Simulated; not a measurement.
# BSe (element-swapped structure): how the settings move a single-point run

Aim: see which settings change the result for BSe (element-swapped structure), by how much, and at what cost.

Method: reference: DFT r2SCAN, plane waves, PAW, scalar-relativistic, no spin polarisation.

## 1. The starting structure

It takes space group Fm-3m (No. 225, cubic). The conventional cell has a = 5.153 Å, b = 5.153 Å, c = 5.153 Å, α = 90.00°, β = 90.00°, γ = 90.00°. Around B (site symmetry m-3m) lie 6 Se at 2.58 Å. Se (site symmetry m-3m) has 6 B at 2.58 Å as nearest neighbours.

Coordinates:

```xyz
2
Lattice="0.0000 2.5764 2.5764 2.5764 0.0000 2.5764 2.5764 2.5764 0.0000" Properties=species:S:1:pos:R:3 pbc="T T T"
B     2.5764    2.5764    2.5764
Se    0.0000    0.0000    0.0000
```

## 2. Reference

The input, input.yaml:

```yaml
crystal:
  lattice:
    - [0.0, 2.576376, 2.576376]
    - [2.576376, 0.0, 2.576376]
    - [2.576376, 2.576376, 0.0]
  atoms:
    - { symbol: B, position: [0.5, 0.5, 0.5] }
    - { symbol: Se, position: [0.0, 0.0, 0.0] }
  symmetry: { tolerance: 0.0003 }
kpoints:
  mp_grid: { grid: [6, 6, 6], shift: [0, 0, 0] }
magnetization:
  spin_polarized: false
scf:
  occupations: { method: fermi_dirac }
hamiltonian:
  pseudopotentials: { kind: paw }
  xc: r2scan
basis:
  ecutwfc: 500
output:
  forces: true
  stress: true
  eigenvalues: true
  write_density: true
  write_potential: true
  elf: true
  volumetric_format: npy
```

Started as:

```bash
$ dft run input.yaml --threads 1 --pin off --max-ram 2560MiB --backend cpu --events-out ev --progress --plain --runs-dir out
```

Output (excerpt; [...] marks lines left out):

```text
Warning: RAYON_NUM_THREADS=1 ignored (pool sized by the plan → 1); use --threads N
[...]
Pseudopotentials: kind: paw
Pseudopotential: B, paw, valence charge 3, recommended cutoff 500 eV (meta_gga), B.paw
Pseudopotential: Se, paw, valence charge 16, recommended cutoff 500 eV (meta_gga), Se.paw
Functional definition: r2SCAN
[...]
Crystal: 2 atoms, lattice volume = 34.202 Å³
Basis set: ecut = 500 eV, 893 PW (Γ), exchange–correlation on 108×108×108 points (64 copies of the dense FFT grid, shifted against one another)
Bands: 14, of which v1, the nominal top of the filled ones, is band 10 counted from 1 (9 counted from 0)
Symmetry: 48 space group operations
Space group: Fm-3m (ITA 225), of the structure as read, at distance tolerance 9.7e-4 Å
k-points: 16 of 216
[...]
SCF iter   1: F=—  HF=-5632.134437 eV  |F-HF|=—  |Δ(HF+E_count)|=         —  Δρ=5.79e-3  dr2=1.77e-2  dr2_τ=5.47e-3  ethr=1.77e-3  ⟨swp⟩=5.3  Hψ=1150  notcnv=0
[...]
SCF iter   6: F=-5632.144854 eV  HF=-5632.144854 eV  |F-HF|=6.70e-8  |Δ(HF+E_count)|=   1.88e-7  Δρ=1.31e-5  dr2=8.27e-8  dr2_τ=3.53e-9  ethr=5.26e-10  ⟨swp⟩=8.1  Hψ=1599  notcnv=0
[...]
SCF converged after 6 iterations
Free energy (F): -5632.144854 eV
[...]
E sigma→0 (E₀):  -5632.125858 eV
Entropy (-TS):   -0.037992 eV (-18.996 meV/atom)
Fermi energy:    7.682596 eV
[...]
--- Forces (eV/Å), atoms counted from 1 ---
  atom   1  B      0.00000000    -0.00000000     0.00000000
  atom   2  Se     0.00000000    -0.00000000     0.00000000
[...]
--- Stress (GPa, compression-positive) ---
      -17.392843       0.000000       0.000000
        0.000000     -17.392843      -0.000000
       -0.000000      -0.000000     -17.392843
  P = ⅓ Tr σ = -17.3928 GPa (-173.928 kbar)
--- Band table (eV; the first three rows and the last of 16) ---
  k-point 0: bands = ["-41.2240", "-41.2240", "-41.2240", "-41.2238", "-41.2238", "-7.6159", "5.9491", "6.5066", "6.5066", "6.5066", "12.9156", "12.9156", "12.9156", "16.8113"]
[...]
```

Run time: 1.4 s. Hardware: 1 thread of an x86-64 CPU, shared host; peak memory 0.42 GiB.

## 3. Changed: starting moments, spin_polarized true, pseudopotentials.kind nc, pseudopotentials.accuracy standard, accuracy low

The input, input.yaml:

```yaml
crystal:
  lattice:
    - [0.0, 2.576376, 2.576376]
    - [2.576376, 0.0, 2.576376]
    - [2.576376, 2.576376, 0.0]
  atoms:
    - { symbol: B, position: [0.5, 0.5, 0.5], spin: -4.0 }
    - { symbol: Se, position: [0.0, 0.0, 0.0], spin: 0.5 }
  symmetry: { tolerance: 0.0003 }
kpoints:
  mp_grid: { grid: [6, 6, 6], shift: [0, 0, 0] }
magnetization:
  spin_polarized: true
scf:
  occupations: { method: fermi_dirac }
hamiltonian:
  pseudopotentials: { kind: nc, accuracy: standard }
  xc: r2scan
basis:
  ecutwfc: 500
output:
  forces: true
  stress: true
  eigenvalues: true
accuracy: low
```

Started as:

```bash
$ dft run input.yaml --threads 1 --pin off --max-ram 2560MiB --backend cpu --events-out ev --progress --plain --runs-dir out
```

Output (excerpt; [...] marks lines left out):

```text
Warning: basis.ecutwfc = 500 eV is below the records' recommended 1170.089609 eV, and the density's cutoff is lower with it unless basis.ecutrho_ratio is high enough to keep the records' density cutoff: compare with a run at a higher cutoff
Warning: hamiltonian.xc reads the kinetic-energy density τ on the library's norm-conserving files, and those of B, Se were made for PBE. This build holds files of B, Se that were made for r²SCAN, which a deck under this functional can read where it names no table [...]
settings of this run that can trade accuracy for cost: accuracy: low. Do not mix this run's numbers with those of runs without the same settings; the input reference describes each key
Warning: RAYON_NUM_THREADS=1 ignored (pool sized by the plan → 1); use --threads N
[...]
Pseudopotentials: kind: nc
Pseudopotential: B, nc, valence charge 3, recommended cutoff 1034.032677 eV (normal), B.nc.paw (PseudoDojo's, or run here from an input of PseudoDojo's; its table is named by hamiltonian.pseudopotentials.accuracy)
Pseudopotential: Se, nc, valence charge 16, recommended cutoff 1170.089609 eV (normal), Se.nc.paw (PseudoDojo's, or run here from an input of PseudoDojo's; its table is named by hamiltonian.pseudopotentials.accuracy)
[... 1 set-up line as earlier in the session ...]
[...]
WARN: the starting moments were not kept: the SCF closed with an absolute magnetisation of 7.2e-5 μB, where they sum to 4.5 μB in size (2 sites). That is at most 0.1 of that sum. Measured as dr2_m measures the in/out step, that magnetisation stands 1.1e-9 eV from none, at or under the [...]
this state was not tested for a lower state beside it, because the mixer in use, unlike msr1, does not test its closes by its own steps (another_mixer; see scf.mixing.algorithm and scf.lower_state_search)
SCF converged after 18 iterations
Magnetization: -0.0001 μB (9.5000 up, 9.5000 down)
Absolute magnetization: 0.0001 μB (∫|ρ↑−ρ↓|)
Spin contamination: 0.0000 ħ² per cell (⟨S²⟩ above its minimum at these occupations)
Per-site moments (μB) at R_I (Å): [(-4.93397064458236e-5, 1.0627551), (-6.459657646479281e-6, 1.0627551)]
Free energy (F): -3315.124375 eV
[...]
E sigma→0 (E₀):  -3315.102177 eV
Entropy (-TS):   -0.044396 eV (-22.198 meV/atom)
Fermi energy:    8.033000 eV
[...]
--- Forces (eV/Å), atoms counted from 1 ---
  atom   1  B      0.00000000     0.00000000     0.00000000
  atom   2  Se    -0.00000000     0.00000000     0.00000000
[...]
--- Stress (GPa, compression-positive) ---
      -16.550489      -0.000000       0.000000
       -0.000000     -16.550489       0.000000
       -0.000000      -0.000000     -16.550489
  P = ⅓ Tr σ = -16.5505 GPa (-165.505 kbar)
--- Band table (eV; the first three rows and the last of 32) ---
  k-point 0 ↑: bands = ["-40.6037", "-40.6037", "-40.6037", "-39.4530", "-39.4530", "-7.6710", "5.3745", "6.7405", "6.7405", "6.7405", "13.2558", "13.2558", "13.2558", "18.3455", "18.3455", "18.3455"]
[...]
settings of this run that can trade accuracy for cost: accuracy: low. Do not mix this run's numbers with those of runs without the same settings; the input reference describes each key
```

Wall time 2 s (1 thread of an x86-64 CPU, shared host); peak memory 0.34 GiB.

A change of potentials puts the total energy on another scale; the pressure goes from -17.4 to -16.6 GPa. The spin polarisation and accuracy level changed too. The cutoff is far under what these potentials recommend, so these values carry a basis error that can be large.

## 4. Variant: ecutwfc 200 eV

Edit input.yaml of step 2 so:

```diff
@@ -19,3 +19,3 @@
 basis:
-  ecutwfc: 500
+  ecutwfc: "200 eV"
 output:
@@ -24,5 +24 @@
   eigenvalues: true
-  write_density: true
-  write_potential: true
-  elf: true
-  volumetric_format: npy
```

Started as:

```bash
$ dft run input.yaml --threads 1 --pin off --max-ram 2560MiB --backend cpu --events-out ev --progress --plain --runs-dir out
```

Output (excerpt; [...] marks lines left out):

```text
Warning: basis.ecutwfc = 200 eV is below the records' recommended 500 eV, and the density's cutoff is lower with it unless basis.ecutrho_ratio is high enough to keep the records' density cutoff: compare with a run at a higher cutoff
Warning: RAYON_NUM_THREADS=1 ignored (pool sized by the plan → 1); use --threads N
[...]
[... 4 set-up lines as earlier in the session ...]
[...]
Crystal: 2 atoms, lattice volume = 34.202 Å³
Basis set: ecut = 200 eV, 229 PW (Γ), exchange–correlation on 72×72×72 points (64 copies of the dense FFT grid, shifted against one another)
Bands: 14, of which v1, the nominal top of the filled ones, is band 10 counted from 1 (9 counted from 0)
[... 2 set-up lines as earlier in the session ...]
k-points: 16 of 216
[...]
SCF iter   1: F=—  HF=-5629.214873 eV  |F-HF|=—  |Δ(HF+E_count)|=         —  Δρ=1.43e-2  dr2=6.12e-2  dr2_τ=4.64e-3  ethr=1.77e-3  ⟨swp⟩=3.8  Hψ=1018  notcnv=0
[...]
SCF iter   8: F=-5628.641977 eV  HF=-5628.641977 eV  |F-HF|=4.45e-10  |Δ(HF+E_count)|=   1.35e-8  Δρ=1.12e-6  dr2=5.56e-10  dr2_τ=2.04e-11  ethr=4.01e-10  ⟨swp⟩=2.0  Hψ=586  notcnv=0
[...]
SCF converged after 8 iterations
Free energy (F): -5628.641977 eV
[...]
E sigma→0 (E₀):  -5628.622209 eV
Entropy (-TS):   -0.039535 eV (-19.768 meV/atom)
Fermi energy:    7.620353 eV
[...]
--- Forces (eV/Å), atoms counted from 1 ---
  atom   1  B      0.00000000    -0.00000000    -0.00000000
  atom   2  Se    -0.00000000     0.00000000     0.00000000
[...]
--- Stress (GPa, compression-positive) ---
      -16.535185       0.000000      -0.000000
       -0.000000     -16.535185      -0.000000
        0.000000      -0.000000     -16.535185
  P = ⅓ Tr σ = -16.5352 GPa (-165.352 kbar)
--- Band table (eV; the first three rows and the last of 16) ---
  k-point 0: bands = ["-44.5482", "-44.5482", "-44.5482", "-44.5401", "-44.5401", "-7.7588", "5.6878", "6.3938", "6.3938", "6.3938", "12.9187", "12.9187", "12.9187", "17.1073"]
[...]
```

It took 0.5 s on 1 thread of an x86-64 CPU, shared host; peak memory 0.34 GiB.

Changing the cutoff moves the energy by +1.75 eV/atom, and the pressure goes from -17.4 to -16.5 GPa. The lower cutoff gives the higher energy: the smaller basis describes the state less well. The log warns that the cutoff is under what these potentials recommend, so the shift is basis error. These settings are too coarse to quote as the system's properties.

## 5. Changing settings: mixing.algorithm anderson, mixing.beta 0.5, mixing.ndim 2

Edit input.yaml of step 2 so:

```diff
@@ -15,2 +15,3 @@
   occupations: { method: fermi_dirac }
+  mixing: { algorithm: anderson, beta: 0.5, ndim: 2 }
 hamiltonian:
@@ -24,5 +25 @@
   eigenvalues: true
-  write_density: true
-  write_potential: true
-  elf: true
-  volumetric_format: npy
```

Started as:

```bash
$ dft run input.yaml --threads 1 --pin off --max-ram 2560MiB --backend cpu --events-out ev --progress --plain --runs-dir out
```

Output (excerpt; [...] marks lines left out):

```text
Warning: RAYON_NUM_THREADS=1 ignored (pool sized by the plan → 1); use --threads N
[...]
[... 4 set-up lines as earlier in the session ...]
[...]
Crystal: 2 atoms, lattice volume = 34.202 Å³
Basis set: ecut = 500 eV, 893 PW (Γ), exchange–correlation on 108×108×108 points (64 copies of the dense FFT grid, shifted against one another)
Bands: 14, of which v1, the nominal top of the filled ones, is band 10 counted from 1 (9 counted from 0)
[... 2 set-up lines as earlier in the session ...]
k-points: 16 of 216
[...]
SCF converged after 8 iterations
Stability not checked: this state was not tested for a lower state beside it, because the mixer in use, unlike msr1, does not test its closes by its own steps (another_mixer; see scf.mixing.algorithm and scf.lower_state_search)
Free energy (F): -5632.144854 eV
[...]
E sigma→0 (E₀):  -5632.125857 eV
Entropy (-TS):   -0.037994 eV (-18.997 meV/atom)
Fermi energy:    7.682615 eV
[...]
--- Forces (eV/Å), atoms counted from 1 ---
  atom   1  B      0.00000000    -0.00000000    -0.00000000
  atom   2  Se     0.00000000    -0.00000000    -0.00000000
[...]
--- Stress (GPa, compression-positive) ---
      -17.392871      -0.000000       0.000000
       -0.000000     -17.392871      -0.000000
       -0.000000      -0.000000     -17.392871
  P = ⅓ Tr σ = -17.3929 GPa (-173.929 kbar)
--- Band table (eV; the first three rows and the last of 16) ---
  k-point 0: bands = ["-41.2247", "-41.2247", "-41.2247", "-41.2245", "-41.2245", "-7.6160", "5.9492", "6.5065", "6.5065", "6.5065", "12.9156", "12.9156", "12.9156", "16.8113"]
[...]
```

Wall time 0.98 s (1 thread of an x86-64 CPU, shared host); peak memory 0.41 GiB.

With the changed mixing the energy agrees within 0.5 meV/atom.

## 6. Changed: eigensolver.kind davidson, ecutrho_ratio 12, basis.precision f64

Edit input.yaml of step 2 so:

```diff
@@ -15,2 +15,3 @@
   occupations: { method: fermi_dirac }
+  eigensolver: { kind: davidson }
 hamiltonian:
@@ -20,2 +21,4 @@
   ecutwfc: 500
+  ecutrho_ratio: 12
+  precision: f64
 output:
@@ -24,5 +27 @@
   eigenvalues: true
-  write_density: true
-  write_potential: true
-  elf: true
-  volumetric_format: npy
```

Started as:

```bash
$ dft run input.yaml --threads 1 --pin off --max-ram 2560MiB --backend cpu --events-out ev --progress --plain --runs-dir out
```

Output (excerpt; [...] marks lines left out):

```text
Warning: RAYON_NUM_THREADS=1 ignored (pool sized by the plan → 1); use --threads N
[...]
[... 4 set-up lines as earlier in the session ...]
[...]
Crystal: 2 atoms, lattice volume = 34.202 Å³
Basis set: ecut = 500 eV, 893 PW (Γ), exchange–correlation on 192×192×192 points (64 copies of the dense FFT grid, shifted against one another)
Bands: 14, of which v1, the nominal top of the filled ones, is band 10 counted from 1 (9 counted from 0)
[... 2 set-up lines as earlier in the session ...]
k-points: 16 of 216
[...]
SCF iter   1: F=—  HF=-5632.133824 eV  |F-HF|=—  |Δ(HF+E_count)|=         —  Δρ=5.72e-3  dr2=1.71e-2  dr2_τ=5.50e-3  ethr=1.77e-3  ⟨swp⟩=7.2  Hψ=848  notcnv=0
[...]
SCF iter   6: F=-5632.144853 eV  HF=-5632.144853 eV  |F-HF|=1.00e-8  |Δ(HF+E_count)|=   1.95e-7  Δρ=9.68e-6  dr2=4.14e-8  dr2_τ=8.59e-10  ethr=3.27e-9  ⟨swp⟩=3.6  Hψ=472  notcnv=0
[...]
SCF converged after 6 iterations
Free energy (F): -5632.144853 eV
[...]
E sigma→0 (E₀):  -5632.125856 eV
Entropy (-TS):   -0.037993 eV (-18.997 meV/atom)
Fermi energy:    7.682574 eV
[...]
--- Forces (eV/Å), atoms counted from 1 ---
  atom   1  B      0.00000000    -0.00000000     0.00000000
  atom   2  Se     0.00000000    -0.00000000    -0.00000000
[...]
--- Stress (GPa, compression-positive) ---
      -17.392877       0.000000       0.000000
       -0.000000     -17.392877       0.000000
        0.000000      -0.000000     -17.392877
  P = ⅓ Tr σ = -17.3929 GPa (-173.929 kbar)
--- Band table (eV; the first three rows and the last of 16) ---
  k-point 0: bands = ["-41.2249", "-41.2249", "-41.2249", "-41.2247", "-41.2247", "-7.6160", "5.9491", "6.5065", "6.5065", "6.5065", "12.9156", "12.9156", "12.9156", "16.8113"]
[...]
```

Wall time 2.2 s (1 thread of an x86-64 CPU, shared host); peak memory 0.83 GiB.

Changing the solver, numerical grids and arithmetic precision hardly moves the energy: 0.0 meV/atom.

## 7. All runs together

| run | ending | energy change | pressure (GPa) | gap (eV) | force (eV/Å) | cycles | time |
| --- | --- | --- | --- | --- | --- | --- | --- |
| reference | converged | 0 | -17.4 | 0.00 | 0.00 | 6 | 1.4 s |
| 1: starting moments, spin_polarized true, pseudopotentials.kind nc, pseudopotentials.accuracy standard, accuracy low | converged | not comparable | -16.6 | 0.00 | 0.00 | 18 | 2 s |
| 2: ecutwfc 200 eV | converged | +1.75 eV/atom | -16.5 | 0.00 | 0.00 | 8 | 0.5 s |
| 3: mixing.algorithm anderson, mixing.beta 0.5, mixing.ndim 2 | converged | 0.0 meV/atom | -17.4 | 0.00 | 0.00 | 8 | 0.98 s |
| 4: eigensolver.kind davidson, ecutrho_ratio 12, basis.precision f64 | converged | 0.0 meV/atom | -17.4 | 0.00 | 0.00 | 6 | 2.2 s |

Times don't compare one to one where runs were asked for different outputs or read a saved state (see the inputs); cycles may leave out searches for a lower state.

Residual by cycle in the longest SCF loop of each run; runs are numbered as in the table. The quantity is the density residual dr2, in eV.

| cycle | reference | run 1 | run 2 | run 3 | run 4 |
| --- | --- | --- | --- | --- | --- |
| 1 | 0.0177 | 17 | 0.0612 | 0.0177 | 0.0171 |
| 3 | 1.8e-4 | 0.113 | 0.00804 | 2.6e-4 | 1.7e-4 |
| 4 | 1.6e-5 | 0.0309 | 0.00192 | 2.5e-5 | 1.6e-5 |
| 6 | 8.3e-8 | 0.00112 | 9.1e-6 | 7.4e-7 | 4.1e-8 |
| 7 | - | 2.9e-4 | 7.6e-8 | 2.2e-7 | - |
| 9 | - | 7.5e-5 | - | - | - |
| 10 | - | 2.9e-6 | - | - | - |
| 12 | - | 1.9e-7 | - | - | - |
| 13 | - | 4.0e-8 | - | - | - |
| 15 | - | 4.4e-9 | - | - | - |
| 16 | - | 7.2e-10 | - | - | - |
| 18 | - | 3.4e-11 | - | - | - |

Of the converged runs whose energies compare with the reference's, «ecutwfc 200 eV» moves the energy most (+1.75 eV/atom). Runs 1 and 2 ran under the cutoff that the potentials recommend, as the log warns, so basis error is mixed into their values, and swamps them where the cutoff is far short. Of the variants the dearest is «eigensolver.kind davidson, ecutrho_ratio 12, basis.precision f64» (2.2 s), the cheapest «ecutwfc 200 eV» (0.5 s), on a shared host. The structure is not at rest: the sound run finds -17 GPa, so these are no properties of the relaxed crystal. 

The reference is no final answer either: its mesh is coarse for a cell with so small a gap or none; the structure is made up and not relaxed.
